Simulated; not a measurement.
# A Be vacancy in zincblende BeSe, 63 atoms, charge −2

Aim: the barrier for an atom's jump, from a relaxed start and a climbing-image band; single points by other levels frame it (PBEsol and HSE06).

Program: an electronic-structure code, PAW, plane waves. These are calculated values, not measurements.

## 1. The starting cell

63 atoms (31 Be, 32 Se); a = 10.258 Å, b = 10.258 Å, c = 10.258 Å, α = 90.00°, β = 90.00°, γ = 90.00°. All atoms were shaken off their sites by about 0.02 Å along each axis. Defect site 1: (0.500, 0.500, 0.500).

The runs, in order: (2) PBEsol relaxation at the single k point (¼, ¼, ¼), on 1 × NVIDIA GB300 Max-Q with 8 threads of Arm Neoverse-V2; (3) HSE06 single point at the single k point (¼, ¼, ¼), on 1 × NVIDIA GB300 Max-Q with 8 threads of Arm Neoverse-V2; (4) PBEsol band at the single k point (¼, ¼, ¼), on 1 × NVIDIA GB300 Max-Q with 8 threads of Arm Neoverse-V2; (5) HSE06 single point at the single k point (¼, ¼, ¼), on 1 × NVIDIA GB300 Max-Q with 8 threads of Arm Neoverse-V2.

## 2. Relaxation of the positions (PBEsol)

Input file in.yaml:

```yaml
crystal:
  lattice:
    - [10.257643, 0.000000, 0.000000]
    - [0.000000, 10.257643, 0.000000]
    - [0.000000, 0.000000, 10.257643]
  atoms:
    - { symbol: Be, position: [0.998356, 0.999235, 0.000385] }
    - { symbol: Be, position: [0.998961, 0.000489, 0.498274] }
    - { symbol: Be, position: [0.001902, 0.502208, 0.000834] }
    - { symbol: Be, position: [0.998820, 0.500880, 0.498724] }
    - { symbol: Be, position: [0.500052, 0.000847, 0.001918] }
    - { symbol: Be, position: [0.497848, 0.998936, 0.502019] }
    - { symbol: Be, position: [0.496289, 0.498387, 0.997705] }
    - { symbol: Be, position: [0.252830, 0.252336, 0.002184] }
    - { symbol: Be, position: [0.250764, 0.249842, 0.502982] }
    - { symbol: Be, position: [0.249379, 0.751710, 0.001338] }
    - { symbol: Be, position: [0.252768, 0.747490, 0.495379] }
    - { symbol: Be, position: [0.752141, 0.248458, 0.997056] }
    - { symbol: Be, position: [0.749269, 0.251622, 0.501629] }
    - { symbol: Be, position: [0.751078, 0.749551, 0.000998] }
    - { symbol: Be, position: [0.752147, 0.751211, 0.498341] }
    - { symbol: Be, position: [0.254060, 0.998812, 0.250605] }
    - { symbol: Be, position: [0.251202, 0.000295, 0.752995] }
    - { symbol: Be, position: [0.250830, 0.502182, 0.251674] }
    - { symbol: Be, position: [0.250929, 0.499450, 0.751844] }
    - { symbol: Be, position: [0.751427, 0.999757, 0.251525] }
    - { symbol: Be, position: [0.751502, 0.002248, 0.749154] }
    - { symbol: Be, position: [0.747935, 0.501514, 0.246797] }
    - { symbol: Be, position: [0.750993, 0.501491, 0.747877] }
    - { symbol: Be, position: [0.996181, 0.250075, 0.249049] }
    - { symbol: Be, position: [0.002361, 0.250702, 0.749128] }
    - { symbol: Be, position: [0.999395, 0.750093, 0.251539] }
    - { symbol: Be, position: [0.997957, 0.750215, 0.750999] }
    - { symbol: Be, position: [0.497641, 0.249114, 0.248327] }
    - { symbol: Be, position: [0.500074, 0.250877, 0.751181] }
    - { symbol: Be, position: [0.497552, 0.746726, 0.247789] }
    - { symbol: Be, position: [0.499719, 0.749030, 0.746079] }
    - { symbol: Se, position: [0.125571, 0.122213, 0.125772] }
    - { symbol: Se, position: [0.125462, 0.126600, 0.625771] }
    - { symbol: Se, position: [0.125673, 0.623695, 0.124335] }
    - { symbol: Se, position: [0.127707, 0.624207, 0.623258] }
    - { symbol: Se, position: [0.625341, 0.125015, 0.124375] }
    - { symbol: Se, position: [0.625173, 0.121912, 0.626776] }
    - { symbol: Se, position: [0.629019, 0.627446, 0.124884] }
    - { symbol: Se, position: [0.626664, 0.625249, 0.625313] }
    - { symbol: Se, position: [0.373503, 0.375508, 0.124859] }
    - { symbol: Se, position: [0.374866, 0.374023, 0.622710] }
    - { symbol: Se, position: [0.375543, 0.875078, 0.125952] }
    - { symbol: Se, position: [0.379298, 0.874761, 0.625195] }
    - { symbol: Se, position: [0.874632, 0.374732, 0.122010] }
    - { symbol: Se, position: [0.872525, 0.371827, 0.624353] }
    - { symbol: Se, position: [0.871400, 0.875770, 0.126616] }
    - { symbol: Se, position: [0.876018, 0.874039, 0.624921] }
    - { symbol: Se, position: [0.375308, 0.126331, 0.374148] }
    - { symbol: Se, position: [0.376143, 0.123544, 0.878170] }
    - { symbol: Se, position: [0.373252, 0.627057, 0.377423] }
    - { symbol: Se, position: [0.374919, 0.623701, 0.870387] }
    - { symbol: Se, position: [0.874349, 0.125583, 0.374619] }
    - { symbol: Se, position: [0.875967, 0.125589, 0.871073] }
    - { symbol: Se, position: [0.876084, 0.623474, 0.374156] }
    - { symbol: Se, position: [0.876505, 0.625302, 0.875726] }
    - { symbol: Se, position: [0.128048, 0.374522, 0.375136] }
    - { symbol: Se, position: [0.127197, 0.372209, 0.874403] }
    - { symbol: Se, position: [0.123992, 0.874593, 0.378328] }
    - { symbol: Se, position: [0.122815, 0.876672, 0.875367] }
    - { symbol: Se, position: [0.627123, 0.375985, 0.373871] }
    - { symbol: Se, position: [0.625901, 0.377108, 0.875872] }
    - { symbol: Se, position: [0.622045, 0.872277, 0.374396] }
    - { symbol: Se, position: [0.625101, 0.873468, 0.876355] }
  symmetry: { detect: false }
kpoints:
  mp_grid: { grid: [1, 1, 1], shift: [0.25, 0.25, 0.25] }
hamiltonian:
  xc: pbesol
total_charge: -2
scf:
  occupations: { method: fermi_dirac, width: 0.01 }
relax:
  f_tol: 0.03
  max_steps: 80
  escape_saddle: false
  adjacent_minimum: "off"
output:
  forces: true
  eigenvalues: true
  populations: true
  charged_corrections: { epsilon: 7 }
```

Launch:

```
dft run in.yaml --threads 8 --pin off --max-ram 118750MiB --runs-dir r --events-out ev --progress --plain --backend cuda --devices 0,
```

From the report of the run (the log itself wasn't saved):

| item | value |
| --- | --- |
| plane waves | 21079 |
| k points | 1 |
| bands | 351 |
| electrons | 576 |
| SCF iterations of the last step | 5 |
| free energy (eV) | -176409.0419 |
| E at zero smearing (eV) | -176409.0419 |
| Fermi energy (eV) | 8.552 |
| largest force (eV/Å) | 0.018 on atom 51 |
| monopole term (eV) | 1.138 |

It took 4.5 s on 1 × NVIDIA GB300 Max-Q with 8 threads of Arm Neoverse-V2, shared host; peak host memory 1.9 GiB.

Recorded steps of the relaxation:

| accepted step | energy change (eV) | largest force component (eV/Å) | SCF cycles |
| --- | --- | --- | --- |
| 1 | 0.000 | 0.749 | 6 |
| 2 | -0.452 | 0.318 | 5 |
| 3 | -0.557 | 0.034 | 5 |
| 4 | -0.558 | 0.015 | 5 |

Largest shifts, less the median shift:

| atom | shift (Å) | dx | dy | dz |
| --- | --- | --- | --- | --- |
| Be28 | 0.112 | 0.088 | 0.044 | 0.054 |
| Be15 | 0.105 | -0.059 | -0.053 | 0.069 |
| Be22 | 0.099 | -0.008 | -0.076 | 0.062 |
| Be13 | 0.079 | -0.022 | 0.010 | -0.076 |
| Be19 | 0.078 | 0.022 | -0.055 | -0.051 |
| Be29 | 0.074 | -0.057 | 0.019 | -0.044 |
| Be31 | 0.066 | 0.058 | -0.032 | 0.001 |
| Be23 | 0.061 | -0.047 | 0.035 | -0.018 |

Distances from the vacant site:

| atom | before (Å) | after (Å) | own shift (Å) |
| --- | --- | --- | --- |
| Se39 | 2.234 | 2.174 | 0.061 |
| Se41 | 2.214 | 2.182 | 0.046 |
| Se50 | 2.229 | 2.182 | 0.058 |
| Se60 | 2.234 | 2.186 | 0.051 |
| Be31 | 3.591 | 3.569 | 0.064 |
| Be23 | 3.619 | 3.571 | 0.063 |
| Be15 | 3.651 | 3.572 | 0.104 |
| Be9 | 3.622 | 3.574 | 0.057 |

Spacing of the frontier levels at the single k point (¼, ¼, ¼): 2.79 eV (7.160 to 9.945 eV).

## 3. HSE06 single point

Input file in.yaml:

```yaml
crystal:
  lattice:
    - [10.257643, 0.000000, 0.000000]
    - [0.000000, 10.257643, 0.000000]
    - [0.000000, 0.000000, 10.257643]
  atoms:
    - { symbol: Be, position: [0.000141, 0.999850, 0.999781] }
    - { symbol: Be, position: [0.000102, 0.999678, 0.499985] }
    - { symbol: Be, position: [0.999994, 0.500109, 0.999719] }
    - { symbol: Be, position: [0.999991, 0.499796, 0.499703] }
    - { symbol: Be, position: [0.500375, 0.999810, 0.999650] }
    - { symbol: Be, position: [0.500057, 0.999700, 0.499766] }
    - { symbol: Be, position: [0.500081, 0.499772, 0.999620] }
    - { symbol: Be, position: [0.251181, 0.250963, 0.000328] }
    - { symbol: Be, position: [0.253758, 0.253532, 0.505831] }
    - { symbol: Be, position: [0.250891, 0.749056, 0.999499] }
    - { symbol: Be, position: [0.253066, 0.746730, 0.494042] }
    - { symbol: Be, position: [0.749320, 0.250629, 0.999467] }
    - { symbol: Be, position: [0.747060, 0.252702, 0.494082] }
    - { symbol: Be, position: [0.749042, 0.748780, 0.999664] }
    - { symbol: Be, position: [0.746314, 0.746102, 0.504917] }
    - { symbol: Be, position: [0.251255, 0.000480, 0.250875] }
    - { symbol: Be, position: [0.250892, 0.999523, 0.748944] }
    - { symbol: Be, position: [0.253802, 0.505867, 0.253379] }
    - { symbol: Be, position: [0.252963, 0.494213, 0.746681] }
    - { symbol: Be, position: [0.749339, 0.999516, 0.250531] }
    - { symbol: Be, position: [0.749041, 0.999749, 0.748718] }
    - { symbol: Be, position: [0.747024, 0.494162, 0.252679] }
    - { symbol: Be, position: [0.746355, 0.504976, 0.745980] }
    - { symbol: Be, position: [0.000749, 0.250947, 0.250902] }
    - { symbol: Be, position: [0.999841, 0.250607, 0.748967] }
    - { symbol: Be, position: [0.999819, 0.749003, 0.250575] }
    - { symbol: Be, position: [0.000000, 0.748790, 0.748671] }
    - { symbol: Be, position: [0.506166, 0.253478, 0.253385] }
    - { symbol: Be, position: [0.494432, 0.252774, 0.746714] }
    - { symbol: Be, position: [0.494506, 0.746786, 0.252641] }
    - { symbol: Be, position: [0.505249, 0.746042, 0.746019] }
    - { symbol: Se, position: [0.125727, 0.125354, 0.125391] }
    - { symbol: Se, position: [0.124834, 0.124549, 0.625008] }
    - { symbol: Se, position: [0.124869, 0.625019, 0.124460] }
    - { symbol: Se, position: [0.126307, 0.624659, 0.624698] }
    - { symbol: Se, position: [0.625402, 0.124475, 0.124521] }
    - { symbol: Se, position: [0.625035, 0.125961, 0.624629] }
    - { symbol: Se, position: [0.625042, 0.624638, 0.125977] }
    - { symbol: Se, position: [0.622587, 0.622244, 0.622198] }
    - { symbol: Se, position: [0.376036, 0.375659, 0.126421] }
    - { symbol: Se, position: [0.377786, 0.377367, 0.623600] }
    - { symbol: Se, position: [0.375461, 0.875827, 0.124388] }
    - { symbol: Se, position: [0.375538, 0.874037, 0.624691] }
    - { symbol: Se, position: [0.876221, 0.375023, 0.124406] }
    - { symbol: Se, position: [0.874368, 0.375229, 0.624711] }
    - { symbol: Se, position: [0.875132, 0.874741, 0.124970] }
    - { symbol: Se, position: [0.875573, 0.875285, 0.624685] }
    - { symbol: Se, position: [0.376066, 0.126422, 0.375678] }
    - { symbol: Se, position: [0.375436, 0.124357, 0.875897] }
    - { symbol: Se, position: [0.377728, 0.623654, 0.377414] }
    - { symbol: Se, position: [0.375574, 0.624633, 0.873954] }
    - { symbol: Se, position: [0.876213, 0.124385, 0.375093] }
    - { symbol: Se, position: [0.875060, 0.125036, 0.874730] }
    - { symbol: Se, position: [0.874397, 0.624670, 0.375199] }
    - { symbol: Se, position: [0.875595, 0.624698, 0.875247] }
    - { symbol: Se, position: [0.126802, 0.375660, 0.375704] }
    - { symbol: Se, position: [0.124756, 0.375098, 0.875879] }
    - { symbol: Se, position: [0.124743, 0.875878, 0.375088] }
    - { symbol: Se, position: [0.125371, 0.874776, 0.874687] }
    - { symbol: Se, position: [0.623916, 0.377463, 0.377411] }
    - { symbol: Se, position: [0.625060, 0.375138, 0.874001] }
    - { symbol: Se, position: [0.625046, 0.874019, 0.375180] }
    - { symbol: Se, position: [0.625017, 0.875198, 0.875228] }
  symmetry: { detect: false }
kpoints:
  mp_grid: { grid: [1, 1, 1], shift: [0.25, 0.25, 0.25] }
hamiltonian:
  xc: hse06
total_charge: -2
scf:
  occupations: { method: fermi_dirac, width: 0.01 }
output:
  forces: true
  eigenvalues: true
  populations: true
  charged_corrections: { epsilon: 7 }
  eigenstates: { kpoints: [[0.25, 0.25, 0.25]], e_range: [-6.0, 6.0], localisation: true }
```

Launch:

```
dft run in.yaml --threads 8 --pin off --max-ram 118750MiB --runs-dir r --events-out ev --progress --plain --backend cuda --devices 0,
```

Only the run's report was kept, not its log:

| item | value |
| --- | --- |
| plane waves | 21079 |
| k points | 1 |
| bands | 351 |
| electrons | 576 |
| SCF iterations | 19 |
| outer exchange loops | 2 |
| free energy (eV) | -177976.5047 |
| E at zero smearing (eV) | -177976.5047 |
| Fermi energy (eV) | 8.554 |
| largest force (eV/Å) | 0.151 on atom 39 |
| monopole term (eV) | 1.138 |

Run time: 25 s. Hardware: 1 × NVIDIA GB300 Max-Q with 8 threads of Arm Neoverse-V2, shared host; peak host memory 3.8 GiB.

At the single k point (¼, ¼, ¼) the filled levels end at 6.660 eV and the empty ones begin at 10.449 eV, a spacing of 3.79 eV.

Frontier states and how far they spread:

| level (eV) | spin | filling | atoms sharing it | main element | its share | largest atom |
| --- | --- | --- | --- | --- | --- | --- |
| -0.34 | both | 2.00 | 4.3 | Se | 0.78 | Se39 (0.47) |
| 0.00 | both | 2.00 | 7.6 | Se | 0.80 | Se50 (0.32) |
| 0.00 | both | 2.00 | 7.6 | Se | 0.80 | Se41 (0.25) |
| 3.79 | both | 0.00 | 56.6 | Be | 0.62 | – |
| 3.79 | both | 0.00 | 56.7 | Be | 0.62 | – |
| 3.81 | both | 0.00 | 56.6 | Be | 0.62 | – |

On these atoms HSE06 leaves forces up to 0.15 eV/Å (on Se39), as they were relaxed at another level of theory (and may have been on other k points).

## 4. Elastic band between the two sites

Changes to in.yaml since step 3:

```diff
@@ -73,3 +73,3 @@
 hamiltonian:
-  xc: hse06
+  xc: pbesol
 total_charge: -2
@@ -77,7 +77,70 @@
   occupations: { method: fermi_dirac, width: 0.01 }
-output:
-  forces: true
-  eigenvalues: true
-  populations: true
-  charged_corrections: { epsilon: 7 }
-  eigenstates: { kpoints: [[0.25, 0.25, 0.25]], e_range: [-6.0, 6.0], localisation: true }
+neb:
+  images: 5
+  f_tol: 0.06
+  max_iterations: 90
+  relax_end_points: true
+  final_atoms:
+    - { symbol: Be, position: [0.000141, 0.999850, 0.999781] }
+    - { symbol: Be, position: [0.000102, 0.999678, 0.499985] }
+    - { symbol: Be, position: [0.999994, 0.500109, 0.999719] }
+    - { symbol: Be, position: [0.999991, 0.499796, 0.499703] }
+    - { symbol: Be, position: [0.500375, 0.999810, 0.999650] }
+    - { symbol: Be, position: [0.500057, 0.999700, 0.499766] }
+    - { symbol: Be, position: [0.500081, 0.499772, 0.999620] }
+    - { symbol: Be, position: [0.251181, 0.250963, 0.000328] }
+    - { symbol: Be, position: [0.253758, 0.253532, 0.505831] }
+    - { symbol: Be, position: [0.250891, 0.749056, 0.999499] }
+    - { symbol: Be, position: [0.253066, 0.746730, 0.494042] }
+    - { symbol: Be, position: [0.749320, 0.250629, 0.999467] }
+    - { symbol: Be, position: [0.747060, 0.252702, 0.494082] }
+    - { symbol: Be, position: [0.749042, 0.748780, 0.999664] }
+    - { symbol: Be, position: [0.746314, 0.746102, 0.504917] }
+    - { symbol: Be, position: [0.251255, 0.000480, 0.250875] }
+    - { symbol: Be, position: [0.250892, 0.999523, 0.748944] }
+    - { symbol: Be, position: [0.253802, 0.505867, 0.253379] }
+    - { symbol: Be, position: [0.252963, 0.494213, 0.746681] }
+    - { symbol: Be, position: [0.749339, 0.999516, 0.250531] }
+    - { symbol: Be, position: [0.749041, 0.999749, 0.748718] }
+    - { symbol: Be, position: [0.747024, 0.494162, 0.252679] }
+    - { symbol: Be, position: [0.746355, 0.504976, 0.745980] }
+    - { symbol: Be, position: [0.000749, 0.250947, 0.250902] }
+    - { symbol: Be, position: [0.999841, 0.250607, 0.748967] }
+    - { symbol: Be, position: [0.999819, 0.749003, 0.250575] }
+    - { symbol: Be, position: [0.000000, 0.748790, 0.748671] }
+    - { symbol: Be, position: [0.506166, 0.253478, 0.253385] }
+    - { symbol: Be, position: [0.494432, 0.252774, 0.746714] }
+    - { symbol: Be, position: [0.494506, 0.746786, 0.252641] }
+    - { symbol: Be, position: [0.500000, 0.500000, 0.500000] }
+    - { symbol: Se, position: [0.125727, 0.125354, 0.125391] }
+    - { symbol: Se, position: [0.124834, 0.124549, 0.625008] }
+    - { symbol: Se, position: [0.124869, 0.625019, 0.124460] }
+    - { symbol: Se, position: [0.126307, 0.624659, 0.624698] }
+    - { symbol: Se, position: [0.625402, 0.124475, 0.124521] }
+    - { symbol: Se, position: [0.625035, 0.125961, 0.624629] }
+    - { symbol: Se, position: [0.625042, 0.624638, 0.125977] }
+    - { symbol: Se, position: [0.622587, 0.622244, 0.622198] }
+    - { symbol: Se, position: [0.376036, 0.375659, 0.126421] }
+    - { symbol: Se, position: [0.377786, 0.377367, 0.623600] }
+    - { symbol: Se, position: [0.375461, 0.875827, 0.124388] }
+    - { symbol: Se, position: [0.375538, 0.874037, 0.624691] }
+    - { symbol: Se, position: [0.876221, 0.375023, 0.124406] }
+    - { symbol: Se, position: [0.874368, 0.375229, 0.624711] }
+    - { symbol: Se, position: [0.875132, 0.874741, 0.124970] }
+    - { symbol: Se, position: [0.875573, 0.875285, 0.624685] }
+    - { symbol: Se, position: [0.376066, 0.126422, 0.375678] }
+    - { symbol: Se, position: [0.375436, 0.124357, 0.875897] }
+    - { symbol: Se, position: [0.377728, 0.623654, 0.377414] }
+    - { symbol: Se, position: [0.375574, 0.624633, 0.873954] }
+    - { symbol: Se, position: [0.876213, 0.124385, 0.375093] }
+    - { symbol: Se, position: [0.875060, 0.125036, 0.874730] }
+    - { symbol: Se, position: [0.874397, 0.624670, 0.375199] }
+    - { symbol: Se, position: [0.875595, 0.624698, 0.875247] }
+    - { symbol: Se, position: [0.126802, 0.375660, 0.375704] }
+    - { symbol: Se, position: [0.124756, 0.375098, 0.875879] }
+    - { symbol: Se, position: [0.124743, 0.875878, 0.375088] }
+    - { symbol: Se, position: [0.125371, 0.874776, 0.874687] }
+    - { symbol: Se, position: [0.623916, 0.377463, 0.377411] }
+    - { symbol: Se, position: [0.625060, 0.375138, 0.874001] }
+    - { symbol: Se, position: [0.625046, 0.874019, 0.375180] }
+    - { symbol: Se, position: [0.625017, 0.875198, 0.875228] }
```

Launch:

```
dft run in.yaml --threads 8 --pin off --max-ram 118750MiB --runs-dir r --events-out ev --progress --plain --backend cuda --devices 0,
```

Only the run's report was kept, not its log:

| item | value |
| --- | --- |
| plane waves | 21079 |
| k points | 1 |
| bands | 351 |
| electrons | 576 |
| SCF iterations of the last step | 5 |
| free energy (eV) | -176407.5552 |
| E at zero smearing (eV) | -176407.5552 |
| Fermi energy (eV) | 8.449 |
| largest force (eV/Å) | 0.031 on atom 39 |

Run time: 41 s. Hardware: 1 × NVIDIA GB300 Max-Q with 8 threads of Arm Neoverse-V2, shared host; peak host memory 2.6 GiB.

The converged band, image by image:

| image | path (Å) | energy (eV) | Be31: x | y | z (Å) |
| --- | --- | --- | --- | --- | --- |
| 0 | 0.00 | 0.000 | 5.183 | 7.653 | 7.652 |
| 1 | 0.67 | 0.497 | 4.908 | 7.277 | 7.276 |
| 2 | 1.35 | 1.187 | 4.627 | 6.857 | 6.856 |
| 3 | 2.02 | 1.487 | 4.500 | 6.406 | 6.405 |
| 4 | 2.69 | 1.192 | 4.638 | 5.958 | 5.958 |
| 5 | 3.36 | 0.498 | 4.925 | 5.540 | 5.539 |
| 6 | 4.03 | 0.000 | 5.190 | 5.165 | 5.164 |

At the highest image the nearest atoms to Be31 are Se39 at 2.10 Å, Se50 at 2.53 Å, Se41 at 2.53 Å, Se43 at 2.55 Å, Se51 at 2.55 Å.

The barrier read from these images is 1.49 eV, at the single k point (¼, ¼, ¼) in a cell of 63 atoms.

[end of part 1 of 2]
